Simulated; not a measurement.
# CaSiN: a trial structure relaxed

Aim: relax a trial structure of CaSiN and see where it ends.

Computed with an electronic-structure code (DFT PBE, scalar-relativistic, plane waves, PAW, unless a step's input says otherwise).

**1. The starting structure**

Symmetry: P4/mmm, No. 123, tetragonal system. The conventional cell has a = 3.869 Å, b = 3.869 Å, c = 3.818 Å, α = 90.00°, β = 90.00°, γ = 90.00°. Ca (site symmetry 4/mmm) is surrounded by 2 N at 1.91 Å and 4 Si at 2.74 Å. Si (site symmetry 4/mmm) has 4 Ca at 2.74 Å as nearest neighbours. N (site symmetry 4/mmm) has 2 Ca at 1.91 Å as nearest neighbours.

Coordinates:

```xyz
3
Lattice="3.8690 0.0000 0.0000 0.0000 3.8690 0.0000 0.0000 0.0000 3.8180" Properties=species:S:1:pos:R:3 pbc="T T T"
Ca    1.9345    1.9345    0.0000
Si    0.0000    0.0000    0.0000
N     1.9345    1.9345    1.9090
```

Recipe of the guess: random cell by space group and Wyckoff sites (P4/mmm, No. 123). Its size is a rough estimate.

**2. A first look at the guess**

Contents of input.yaml:

```yaml
crystal:
  lattice:
    - [3.86903783, 0.0, 0.0]
    - [0.0, 3.86903783, 0.0]
    - [0.0, 0.0, 3.81797771]
  atoms:
    - { symbol: Ca, position: [0.5, 0.5, 0.0] }
    - { symbol: Si, position: [0.0, 0.0, 0.0] }
    - { symbol: "N", position: [0.5, 0.5, 0.5] }
basis:
  ecutwfc: 420
kpoints:
  mp_grid: { grid: [4, 4, 4] }
hamiltonian:
  xc: pbe
scf:
  occupations: { method: gaussian, width: 0.1 }
  lower_state_search: "off"
output:
  forces: true
  stress: true
  eigenvalues: true
```

Started as:

```console
dft run input.yaml --threads 1 --pin off --max-ram 2560MiB --backend cpu --events-out ev --progress --plain --runs-dir out
```

The log of the run, cut to the lines that bear on the results:

```text
Warning: RAYON_NUM_THREADS=1 ignored (pool sized by the plan → 1); use --threads N
[...]
Pseudopotentials: kind: paw
Pseudopotential: Ca, paw, valence charge 10, recommended cutoff 420 eV (normal), Ca.paw
Pseudopotential: Si, paw, valence charge 4, recommended cutoff 420 eV (normal), Si.paw
Pseudopotential: N, paw, valence charge 5, recommended cutoff 420 eV (normal), N.paw
Functional definition: PBE
[...]
Crystal: 3 atoms, lattice volume = 57.153 Å³
Basis set: ecut = 420 eV, 1125 PW (Γ), exchange–correlation on 54×54×54 points (8 copies of the dense FFT grid, shifted against one another)
Bands: 14, of which v1, the nominal top of the filled ones, is band 10 counted from 1 (9 counted from 0)
Symmetry: 16 space group operations
[...]
SCF converged after 12 iterations
Free energy (F): -2830.742379 eV
[...]
E sigma→0 (E₀):  -2830.732349 eV
Entropy (-TS):   -0.020059 eV (-6.686 meV/atom)
Fermi energy:    5.578173 eV
[...]
--- Forces (eV/Å), atoms counted from 1 ---
  atom   1  Ca     0.00000000    -0.00000000    -0.00000000
  atom   2  Si     0.00000000     0.00000000     0.00000000
  atom   3  N     -0.00000000    -0.00000000    -0.00000000
[...]
--- Stress (GPa, compression-positive) ---
       12.716471      -0.000000       0.000000
       -0.000000      12.716471      -0.000000
        0.000000      -0.000000      35.808469
  P = ⅓ Tr σ = 20.4138 GPa (204.138 kbar)
--- Band table (eV; the first three rows and the last of 18) ---
  k-point 0: bands = ["-32.1962", "-13.8951", "-13.4325", "-13.4325", "-6.7863", "-1.9843", "5.0717", "5.0717", "6.7269", "7.5724", "7.8446", "7.8446", "8.5195", "10.5796"]
[...]
```

It took 0.95 s on 1 thread of Intel Xeon Platinum 8488C (Sapphire Rapids), shared host; peak memory 0.35 GiB.

Read-out: pressure 20.4 GPa, largest force 0.00 eV/Å, gap on this mesh none (metal). A guess like this is first relaxed loosely on the coarse mesh.

**3. Spin check on a coarse mesh**

input.yaml: that of step 2 with these lines changed.

```diff
@@ -8,3 +8,3 @@
     - { symbol: Si, position: [0.0, 0.0, 0.0] }
-    - { symbol: "N", position: [0.5, 0.5, 0.5] }
+    - { symbol: "N", position: [0.5, 0.5, 0.5], spin: 1.0 }
 basis:
@@ -22 +22,4 @@
   eigenvalues: true
+  populations: true
+magnetization:
+  spin_polarized: true
```

Started as:

```console
dft run input.yaml --threads 1 --pin off --max-ram 2560MiB --backend cpu --events-out ev --progress --plain --runs-dir out
```

The log of the run, cut to the lines that bear on the results:

```text
[...]
SCF converged after 22 iterations
Magnetization: 0.1562 μB (9.5781 up, 9.4219 down)
Absolute magnetization: 0.3548 μB (∫|ρ↑−ρ↓|, with the PAW one-centre terms)
Spin contamination: 0.0121 ħ² per cell (⟨S²⟩ above its minimum at these occupations)
Per-site moments (μB) at R_I (Å): [(0.022729812342035444, 0.7874579026875), (-0.046084145940587774, 1.1285269405823672), (0.18217041603208042, 0.7874579026875)]
[...]
  P = ⅓ Tr σ = 19.9447 GPa (199.447 kbar)
--- Band table (eV; the first three rows and the last of 36) ---
  k-point 0 ↑: bands = ["-32.2854", "-14.0376", "-13.4940", "-13.4940", "-7.0211", "-1.9257", "4.9573", "4.9573", "6.5766", "7.5966", "7.8745", "7.8745", "8.3551", "10.5829"]
[...]
--- Löwdin populations: 3 sites ---
  site symbol       q [e]    m [muB]
     0     Ca      8.2625     0.0130
     1     Si      4.2817    -0.1021
     2      N      6.0204     0.2403
  spilling = 0.022916 (of n_electrons = 19.000000)
```

Wall time 2.8 s (1 thread of Intel Xeon Platinum 8488C (Sapphire Rapids), shared host); peak memory 0.36 GiB.

By site:

```
atom  moment in the atom's sphere (μB)  Löwdin electrons
 Ca1                              0.02              8.26
 Si2                             -0.05              4.28
  N3                              0.18              6.02
```

The Löwdin counts miss 0.44 of the 19 electrons, which the atomic orbitals do not span, so they are no charges.

The same cell is solved with trial moments on N. The largest site moment that stays is 0.18 μB and the cell's total 0.16 μB. The workflow keeps spin only above 0.25 μB on a site, so the next run goes without spin.

**4. A loose first relaxation**

input.yaml: that of step 3 with these lines changed.

```diff
@@ -8,3 +8,3 @@
     - { symbol: Si, position: [0.0, 0.0, 0.0] }
-    - { symbol: "N", position: [0.5, 0.5, 0.5], spin: 1.0 }
+    - { symbol: "N", position: [0.5, 0.5, 0.5] }
 basis:
@@ -22,4 +22,6 @@
   eigenvalues: true
-  populations: true
-magnetization:
-  spin_polarized: true
+relax:
+  adjacent_minimum: "off"
+  f_tol: 0.04
+  max_steps: 70
+  cell: { stress_tol: 0.4 }
```

Started as:

```console
dft run input.yaml --threads 1 --pin off --max-ram 2560MiB --backend cpu --events-out ev --progress --plain --runs-dir out
```

The log of the run:

```text
Warning: RAYON_NUM_THREADS=1 ignored (pool sized by the plan → 1); use --threads N
Engine: dft, x86_64-unknown-linux-gnu
[... 5 set-up lines as earlier in the session ...]
  parameter kappa = 0.804
  parameter beta = 0.06672455060314922
  exchange = pbe_x(kappa = kappa, mu = beta*pi^2/3)
  correlation = pbe_c(beta = beta)
Crystal: 3 atoms, lattice volume = 57.153 Å³
Basis set: ecut = 420 eV, 1125 PW (Γ), exchange–correlation on 54×54×54 points (8 copies of the dense FFT grid, shifted against one another)
Bands: 14, of which v1, the nominal top of the filled ones, is band 10 counted from 1 (9 counted from 0)
[... 1 set-up line as earlier in the session ...]
Space group: P4/mmm (ITA 123), of the structure as read, at distance tolerance 3.9e-5 Å
k-points: 18 of 64
Non-local potential: Ca, projectors of the file, l = 0: 3, l = 1: 2, l = 2: 2
Non-local potential: Si, projectors of the file, l = 0: 2, l = 1: 2, l = 2: 2
Non-local potential: N, projectors of the file, l = 0: 2, l = 1: 2, l = 2: 1
PAW form: soft (Blöchl's): semilocal exchange-correlation on the pseudo side does not see the compensation charge
PAW one-centre angular grid: Ca, 110 points (default); XC on 64 Gauss nodes
PAW one-centre angular grid: Si, 110 points (default); XC on 64 Gauss nodes
PAW one-centre angular grid: N, 110 points (default); XC on 64 Gauss nodes
Initial density: superposition of atomic densities (neutral atoms: chi_scale 0, normalization atom), corrected by the library's trained network
Initial wavefunctions: pseudopotential atomic-orbital guess
Functional: x = pbe(κ = 0.804, μ = 0.2195149727645171), c = pbe(β = 0.06672455060314922)
SCF iter   1: F=—  HF=-2830.856173 eV  |F-HF|=—  |Δ(HF+E_count)|=         —  Δρ=2.92e-2  dr2=8.03e-1  ethr=1.77e-3  ⟨swp⟩=6.7  Hψ=1647  notcnv=0
preconditioner: auto → none  [metal: Δε(μ)=0.082 eV  Ē_g=7.402 eV  σ=0.100 eV  W_gap=0.44  n_scr=6 (ndim 8)  ℏωp=16.3 eV  f_vac=0.000  D(μ)=1.63/eV (n_scr^D=6)  sad-step TF]
SCF iter   2: F=—  HF=-2830.791253 eV  |F-HF|=—  |Δ(HF+E_count)|=   6.49e-2  Δρ=2.08e-2  dr2=4.67e-1  ethr=1.77e-3  ⟨swp⟩=1.1  Hψ=397  notcnv=0
SCF iter   3: F=—  HF=-2830.774577 eV  |F-HF|=—  |Δ(HF+E_count)|=   1.67e-2  Δρ=2.92e-2  dr2=6.69e-1  ethr=1.77e-3  ⟨swp⟩=2.7  Hψ=382  notcnv=0
SCF iter   4: F=—  HF=-2830.746507 eV  |F-HF|=—  |Δ(HF+E_count)|=   2.81e-2  Δρ=6.40e-3  dr2=3.47e-2  ethr=1.77e-3  ⟨swp⟩=1.7  Hψ=415  notcnv=0  defer=6
SCF iter   5: F=—  HF=-2830.746663 eV  |F-HF|=—  |Δ(HF+E_count)|=   1.56e-4  Δρ=6.61e-3  dr2=3.57e-2  ethr=1.82e-4  ⟨swp⟩=1.0  Hψ=245  notcnv=0  defer=6
SCF iter   6: F=—  HF=-2830.743112 eV  |F-HF|=—  |Δ(HF+E_count)|=   3.55e-3  Δρ=2.56e-3  dr2=6.26e-3  ethr=1.82e-4  ⟨swp⟩=1.0  Hψ=245  notcnv=0  defer=6
SCF iter   7: F=—  HF=-2830.742932 eV  |F-HF|=—  |Δ(HF+E_count)|=   1.80e-4  Δρ=2.14e-3  dr2=4.13e-3  ethr=3.29e-5  ⟨swp⟩=1.0  Hψ=245  notcnv=0  defer=6
SCF iter   8: F=—  HF=-2830.742586 eV  |F-HF|=—  |Δ(HF+E_count)|=   3.46e-4  Δρ=6.39e-4  dr2=3.63e-4  ethr=2.17e-5  ⟨swp⟩=1.0  Hψ=245  notcnv=0  defer=6
SCF iter   9: F=—  HF=-2830.742557 eV  |F-HF|=—  |Δ(HF+E_count)|=   2.87e-5  Δρ=1.11e-4  dr2=9.84e-6  ethr=1.91e-6  ⟨swp⟩=1.0  Hψ=245  notcnv=0  defer=6
SCF iter  10: F=—  HF=-2830.742379 eV  |F-HF|=—  |Δ(HF+E_count)|=   1.78e-4  Δρ=4.86e-5  dr2=2.12e-6  ethr=5.18e-8  ⟨swp⟩=2.4  Hψ=347  notcnv=0  defer=6
SCF iter  11: F=—  HF=-2830.742379 eV  |F-HF|=—  |Δ(HF+E_count)|=   1.30e-7  Δρ=1.15e-5  dr2=1.25e-7  ethr=1.12e-8  ⟨swp⟩=1.0  Hψ=245  notcnv=0  defer=6
SCF iter  12: F=-2830.742379 eV  HF=-2830.742379 eV  |F-HF|=3.46e-11  |Δ(HF+E_count)|=   9.62e-9  Δρ=4.16e-7  dr2=6.53e-11  ethr=5.26e-10  ⟨swp⟩=4.9  Hψ=828  notcnv=0
SCF 1 converged in 12 iterations: F = -2830.742379 eV  dr2 = 6.53e-11
relax step   1: F+E_penalty+E_count = -2830.74237863 eV  Δ(F+E_penalty+E_count) = +0.000e0 eV  max|allowed force component| = 8.783e-29 eV/Å  Δτ_max = 0.0000 Å  P = +20.414 GPa  Ω = 57.153 Å³  (12 SCF iters, dr2 threshold 1.00e-7 eV, accepted)
Crystal: 3 atoms, lattice volume = 65.749 Å³
Basis set: ecut = 420 eV, 1301 PW (Γ), exchange–correlation on 54×54×54 points (8 copies of the dense FFT grid, shifted against one another)
Initial density: handed on by an earlier stage of this run
Initial wavefunctions: those handed on with the density
SCF iter   1: F=—  HF=-2831.591612 eV  |F-HF|=—  |Δ(HF+E_count)|=         —  Δρ=3.19e-2  dr2=1.49e0  ethr=3.10e-3  ⟨swp⟩=6.7  Hψ=1485  notcnv=0
preconditioner: auto → Kerker (q_TF=auto, 2.218 Å⁻¹)  [metal: Δε(μ)=0.071 eV  Ē_g=6.979 eV  σ=0.100 eV  W_gap=0.38  n_scr=18 (ndim 8)  ℏωp=15.2 eV  f_vac=0.000  D(μ)=6.07/eV (n_scr^D=80)]
SCF iter   2: F=—  HF=-2831.525304 eV  |F-HF|=—  |Δ(HF+E_count)|=   6.63e-2  Δρ=1.72e-2  dr2=3.81e-1  ethr=3.10e-3  ⟨swp⟩=1.4  Hψ=403  notcnv=0  defer=3
SCF iter   3: F=—  HF=-2831.497640 eV  |F-HF|=—  |Δ(HF+E_count)|=   2.77e-2  Δρ=6.03e-3  dr2=4.24e-2  ethr=2.01e-3  ⟨swp⟩=1.0  Hψ=245  notcnv=0  defer=4
SCF iter   4: F=—  HF=-2831.494514 eV  |F-HF|=—  |Δ(HF+E_count)|=   3.13e-3  Δρ=2.58e-3  dr2=6.07e-3  ethr=2.23e-4  ⟨swp⟩=1.0  Hψ=245  notcnv=0  defer=7
SCF iter   5: F=—  HF=-2831.494360 eV  |F-HF|=—  |Δ(HF+E_count)|=   1.54e-4  Δρ=3.18e-4  dr2=8.26e-5  ethr=3.20e-5  ⟨swp⟩=2.0  Hψ=325  notcnv=0  defer=7
SCF iter   6: F=—  HF=-2831.494418 eV  |F-HF|=—  |Δ(HF+E_count)|=   5.88e-5  Δρ=1.03e-4  dr2=7.65e-6  ethr=4.35e-7  ⟨swp⟩=2.4  Hψ=343  notcnv=0  defer=7
SCF iter   7: F=—  HF=-2831.494422 eV  |F-HF|=—  |Δ(HF+E_count)|=   3.87e-6  Δρ=7.41e-5  dr2=4.66e-6  ethr=4.03e-8  ⟨swp⟩=2.6  Hψ=381  notcnv=0  defer=7
SCF iter   8: F=—  HF=-2831.494422 eV  |F-HF|=—  |Δ(HF+E_count)|=   1.37e-7  Δρ=2.87e-5  dr2=7.56e-7  ethr=2.45e-8  ⟨swp⟩=1.0  Hψ=245  notcnv=0  defer=7
SCF iter   9: F=-2831.494422 eV  HF=-2831.494422 eV  |F-HF|=1.66e-8  |Δ(HF+E_count)|=   7.62e-8  Δρ=5.37e-6  dr2=2.41e-8  ethr=1.58e-9  ⟨swp⟩=6.2  Hψ=1003  notcnv=0
the search or the solves at the SCF's close seem to have found levels that the self-consistency loop had missed (the run counts 1). By its estimate they hold under 1e-12 electrons; where the run keeps them, the occupations were computed again with them
SCF 2 converged in 9 iterations: F = -2831.494422 eV  dr2 = 2.41e-8
relax step   2: F+E_penalty+E_count = -2831.49442194 eV  Δ(F+E_penalty+E_count) = -7.520e-1 eV  max|allowed force component| = 2.662e-30 eV/Å  Δτ_max = 0.0000 Å  P = +9.166 GPa  Ω = 65.749 Å³  energy of the carried Pulay correction = -7.557e-3 eV  (9 SCF iters, dr2 threshold 3.00e-7 eV, accepted)
Crystal: 3 atoms, lattice volume = 72.680 Å³
Basis set: ecut = 420 eV, 1365 PW (Γ), exchange–correlation on 54×54×54 points (8 copies of the dense FFT grid, shifted against one another)
SCF iter   1: F=—  HF=-2831.880948 eV  |F-HF|=—  |Δ(HF+E_count)|=         —  Δρ=3.21e-2  dr2=1.73e0  ethr=3.10e-3  ⟨swp⟩=7.1  Hψ=1526  notcnv=0
preconditioner: auto → Kerker (q_TF=auto, 2.182 Å⁻¹)  [metal: Δε(μ)=0.100 eV  Ē_g=6.751 eV  σ=0.100 eV  W_gap=0.45  n_scr=18 (ndim 8)  ℏωp=14.4 eV  f_vac=0.000  D(μ)=4.60/eV (n_scr^D=56)]
SCF iter   2: F=—  HF=-2831.798340 eV  |F-HF|=—  |Δ(HF+E_count)|=   8.26e-2  Δρ=1.65e-2  dr2=4.49e-1  ethr=3.10e-3  ⟨swp⟩=1.1  Hψ=397  notcnv=0  defer=2
SCF iter   3: F=—  HF=-2831.766956 eV  |F-HF|=—  |Δ(HF+E_count)|=   3.14e-2  Δρ=3.48e-3  dr2=1.21e-2  ethr=2.36e-3  ⟨swp⟩=1.2  Hψ=248  notcnv=0  defer=2
SCF iter   4: F=—  HF=-2831.766718 eV  |F-HF|=—  |Δ(HF+E_count)|=   2.38e-4  Δρ=1.93e-3  dr2=1.04e-3  ethr=6.36e-5  ⟨swp⟩=2.2  Hψ=433  notcnv=0  defer=5
SCF iter   5: F=—  HF=-2831.766584 eV  |F-HF|=—  |Δ(HF+E_count)|=   1.34e-4  Δρ=6.82e-4  dr2=2.37e-4  ethr=5.45e-6  ⟨swp⟩=1.2  Hψ=328  notcnv=0  defer=5
SCF iter   6: F=—  HF=-2831.766817 eV  |F-HF|=—  |Δ(HF+E_count)|=   2.33e-4  Δρ=1.22e-4  dr2=7.76e-6  ethr=1.25e-6  ⟨swp⟩=2.3  Hψ=328  notcnv=0  defer=6
SCF iter   7: F=—  HF=-2831.766821 eV  |F-HF|=—  |Δ(HF+E_count)|=   3.27e-6  Δρ=3.71e-5  dr2=9.29e-7  ethr=4.08e-8  ⟨swp⟩=2.5  Hψ=335  notcnv=0  defer=6
SCF iter   8: F=-2831.766821 eV  HF=-2831.766821 eV  |F-HF|=2.46e-8  |Δ(HF+E_count)|=   5.48e-7  Δρ=6.95e-6  dr2=6.50e-8  ethr=1.58e-9  ⟨swp⟩=6.9  Hψ=1283  notcnv=0
SCF 3 converged in 8 iterations: F = -2831.766821 eV  dr2 = 6.50e-8
relax step   3: F+E_penalty+E_count = -2831.76682112 eV  Δ(F+E_penalty+E_count) = -2.724e-1 eV  max|allowed force component| = 3.928e-30 eV/Å  Δτ_max = 0.0000 Å  P = +2.464 GPa  Ω = 72.680 Å³  energy of the carried Pulay correction = -1.288e-2 eV  (8 SCF iters, dr2 threshold 3.00e-7 eV, accepted)
[... 11 lines left out ...]
relax step   4: F+E_penalty+E_count = -2831.79262697 eV  Δ(F+E_penalty+E_count) = -2.581e-2 eV  max|allowed force component| = 7.708e-30 eV/Å  Δτ_max = 0.0000 Å  P = +0.358 GPa  Ω = 76.049 Å³  energy of the carried Pulay correction = -1.530e-2 eV  (6 SCF iters, dr2 threshold 3.00e-7 eV, accepted)
[... 11 lines left out ...]
relax step   5: F+E_penalty+E_count = -2831.79293644 eV  Δ(F+E_penalty+E_count) = -3.095e-4 eV  max|allowed force component| = 2.350e-30 eV/Å  Δτ_max = 0.0000 Å  P = +0.019 GPa  Ω = 76.610 Å³  energy of the carried Pulay correction = -1.568e-2 eV  (6 SCF iters, dr2 threshold 3.00e-7 eV, accepted)
[... 12 lines left out ...]
relax step   6: F+E_penalty+E_count = -2831.85849546 eV  Δ(F+E_penalty+E_count) = -6.556e-2 eV  max|allowed force component| = 4.503e-30 eV/Å  Δτ_max = 0.0000 Å  P = +0.992 GPa  Ω = 76.610 Å³  stress off target by 1.12e0 GPa  SCF on the basis re-selected at this cell (its energy is not comparable with the rows above)  (7 SCF iters)
[... 12 lines left out ...]
relax step   7: F+E_penalty+E_count = -2831.86389361 eV  Δ(F+E_penalty+E_count) = -5.398e-3 eV  max|allowed force component| = 1.021e-29 eV/Å  Δτ_max = 0.0000 Å  P = +0.176 GPa  Ω = 78.616 Å³  energy of the carried Pulay correction = -1.646e-3 eV  (6 SCF iters, dr2 threshold 3.00e-7 eV, accepted)
iter 1 solved again at ethr=2.83e-7 eV; its pass at ethr=3.10e-3 eV (dr2=5.37e-5 eV) is discarded
SCF iter   1: F=—  HF=-2831.865420 eV  |F-HF|=—  |Δ(HF+E_count)|=         —  Δρ=8.17e-5  dr2=2.19e-6  ethr=2.83e-7  ⟨swp⟩=3.1  Hψ=2390  notcnv=0
preconditioner: auto → Kerker (q_TF=auto, 2.153 Å⁻¹)  [metal: Δε(μ)=0.018 eV  Ē_g=6.638 eV  σ=0.100 eV  W_gap=0.10  n_scr=18 (ndim 8)  ℏωp=13.9 eV  f_vac=0.000  D(μ)=3.83/eV (n_scr^D=32)]
SCF iter   2: F=—  HF=-2831.865575 eV  |F-HF|=—  |Δ(HF+E_count)|=   1.55e-4  Δρ=4.13e-5  dr2=5.34e-7  ethr=1.15e-8  ⟨swp⟩=2.2  Hψ=400  notcnv=0
SCF iter   3: F=—  HF=-2831.865577 eV  |F-HF|=—  |Δ(HF+E_count)|=   1.44e-6  Δρ=4.27e-6  dr2=8.92e-9  ethr=2.81e-9  ⟨swp⟩=2.0  Hψ=343  notcnv=0
SCF iter   4: F=—  HF=-2831.865577 eV  |F-HF|=—  |Δ(HF+E_count)|=   1.17e-8  Δρ=1.31e-6  dr2=2.11e-9  ethr=4.70e-11  ⟨swp⟩=2.0  Hψ=350  notcnv=0
iter 5 did not close the SCF: its close was put off for the readings that it lacked (scf_convergence_deferred on its scf_iter line)
SCF iter   5: F=-2831.865577 eV  HF=-2831.865577 eV  |F-HF|=1.91e-10  |Δ(HF+E_count)|=  9.71e-10  Δρ=3.95e-7  dr2=1.69e-10  ethr=1.11e-11  ⟨swp⟩=2.1  Hψ=295  notcnv=0
SCF iter   6: F=-2831.865577 eV  HF=-2831.865577 eV  |F-HF|=1.05e-11  |Δ(HF+E_count)|=  2.17e-10  Δρ=1.19e-7  dr2=2.73e-11  ethr=1.00e-12  ⟨swp⟩=2.1  Hψ=760  notcnv=0
SCF 8 converged in 6 iterations: F = -2831.865577 eV  dr2 = 2.73e-11
relax step   8: F+E_penalty+E_count = -2831.86557680 eV  Δ(F+E_penalty+E_count) = -1.683e-3 eV  max|allowed force component| = 4.487e-30 eV/Å  Δτ_max = 0.0000 Å  P = +0.180 GPa  Ω = 78.616 Å³  stress off target by 1.83e-1 GPa  SCF on the basis re-selected at this cell (its energy is not comparable with the rows above)  (6 SCF iters)
basis re-selected at this cell: Δ(F+E_penalty+E_count) = -1.683e-3 eV, ΔP = +0.004 GPa vs the last step (what re-selecting the basis moved, of the pressure what is left beyond the Pulay correction that the steps carried, after the strain that the cell walked since its last selection, with what the two solves' SCF thresholds leave and, on support functions, any second-order correction that the steps lacked; it is no measure of the basis error at this ecutwfc). This SCF's stress stands 1.83e-1 GPa from its target on what of the cell is left free (relax.cell.stress_tol is 4.00e-1 GPa) and its largest allowed force component is 4.49e-30 eV/Å (relax.f_tol is 4.00e-2 eV/Å): within both
SCF converged after 6 iterations
Free energy (F): -2831.865577 eV
Harris-Foulkes:  -2831.865577 eV  (|F-HF|=1.05e-11)
Internal energy: -2831.846388 eV  (E = F + TS)
E sigma→0 (E₀):  -2831.855982 eV
Entropy (-TS):   -0.019189 eV (-6.396 meV/atom)
Fermi energy:    2.872179 eV
--- Per-component energies (eV) ---
  E_band       = -182.705623
  E_kinetic    = 438.782043
  E_local      = -1301.100342  (includes V_loc(G=0)·N_el)
  E_nonlocal   = 137.443903
  E_hartree    = 456.867306
  E_xc         = -247.724155
  E_vxc        = -287.591430  (∫ρ·V_xc dr)
  E_paw        = -1496.352702  (= ΣΔE_a)
  E_vpaw       = -83.974599  (= ΣTr[D̂ρ^β])
  E_aug_tail   = 0.000086  (compensation charges beyond the density's cutoff)
  E_ewald      = -819.762527
  E_smearing   = -0.019189  (= −TS)
  E_closure    = -0.000000  (closes the sum)
  Σ components = -2831.865577   (vs F -2831.865577, Δ=0.00e0)
--- Forces (eV/Å), atoms counted from 1 ---
  atom   1  Ca     0.00000000     0.00000000     0.00000000
  atom   2  Si    -0.00000000     0.00000000     0.00000000
  atom   3  N     -0.00000000     0.00000000     0.00000000
  max |Σ_I F_I| component: 5.47e-30 eV/Å
--- Stress (GPa, compression-positive) ---
        0.182789       0.000000      -0.000000
        0.000000       0.182789       0.000000
       -0.000000       0.000000       0.175576
  P = ⅓ Tr σ = 0.1804 GPa (1.804 kbar)
--- Band table (eV; the first three rows and the last of 18) ---
  k-point 0: bands = ["-35.6706", "-16.8549", "-16.8549", "-16.7833", "-8.9597", "-4.1358", "2.5195", "2.5195", "3.0297", "4.4351", "4.4351", "4.7671", "5.5029", "7.6632"]
  k-point 1: bands = ["-35.6688", "-16.9087", "-16.8512", "-16.8512", "-8.4500", "-4.0325", "2.0488", "2.4299", "2.4299", "3.4175", "4.2292", "4.2292", "5.6756", "7.7201"]
  k-point 2: bands = ["-35.6670", "-17.0265", "-16.8474", "-16.8474", "-7.8779", "-3.9462", "1.1947", "2.3215", "2.3215", "2.4101", "4.1090", "4.1090", "5.8725", "7.7789"]
  k-point 17: bands = ["-35.6636", "-17.0160", "-16.8834", "-16.8834", "-7.8012", "-3.2607", "1.1643", "1.7429", "1.7429", "2.4877", "2.4877", "3.0162", "7.9411", "9.2477"]
--- Relaxed structure (6 steps of the walk, 6 accepted, 2 SCFs on fresh bases) ---
  F+E_penalty+E_count = -2831.86557680 eV   max|allowed force component| = 4.487e-30 eV/Å   (the final SCF, on the basis selected at the relaxed cell)
  cell:  # Å, volume = 78.6156 Å³
    - [4.290179724535727, -1.2815913398861538e-33, 3.312788656550499e-33]
    - [-8.946958410525978e-34, 4.290179724535727, 1.7893916821051957e-33]
    - [3.269072256187294e-33, 1.7657768822428505e-33, 4.271278229212372]
  atoms:
    - { symbol: Ca, position: [0.5, 0.5, -3.531686355119426e-37] }
    - { symbol: Si, position: [-6.1051583933552645e-34, 2.4832290566465794e-35, 7.30583138118614e-37] }
    - { symbol: N, position: [0.5, 0.5, 0.5] }
```

It took 7.5 s on 1 thread of Intel Xeon Platinum 8488C (Sapphire Rapids), shared host; peak memory 0.4 GiB.

Relaxation path:

| step | energy from step 1 (eV/cell) | largest force component (eV/Å) | pressure (GPa) | volume (Å³) |
| --- | --- | --- | --- | --- |
| 1 | 0.0000 | 0.0000 | 20.41 | 57.15 |
| 2 | -0.7520 | 0.0000 | 9.17 | 65.75 |
| 3 | -1.0244 | 0.0000 | 2.46 | 72.68 |
| 4 | -1.0502 | 0.0000 | 0.36 | 76.05 |
| 5 | -1.0506 | 0.0000 | 0.02 | 76.61 |
| 6 | -1.1161 | 0.0000 | 0.99 | 76.61 |
| 7 | -1.1215 | 0.0000 | 0.18 | 78.62 |
| 8 | -1.1232 | 0.0000 | 0.18 | 78.62 |

Step 1 is the start. Steps 6, 8 each repeat the geometry before them on a plane-wave basis chosen anew, so the energy can jump there without any move.

|  | before | after | change |
| --- | --- | --- | --- |
| a (Å) | 3.869 | 4.290 | +10.9 % |
| b (Å) | 3.869 | 4.290 | +10.9 % |
| c (Å) | 3.818 | 4.271 | +11.9 % |
| volume (Å³/atom) | 19.05 | 26.21 | +37.6 % |
| shortest distance (Å) | 1.909 | 2.136 | +11.9 % |
| space group (0.01 Å) | P4/mmm | P4/mmm | same |

Forces and stress were held to the start's 16 operations: a distortion of lower symmetry was not tested.

[end of part 1 of 3]
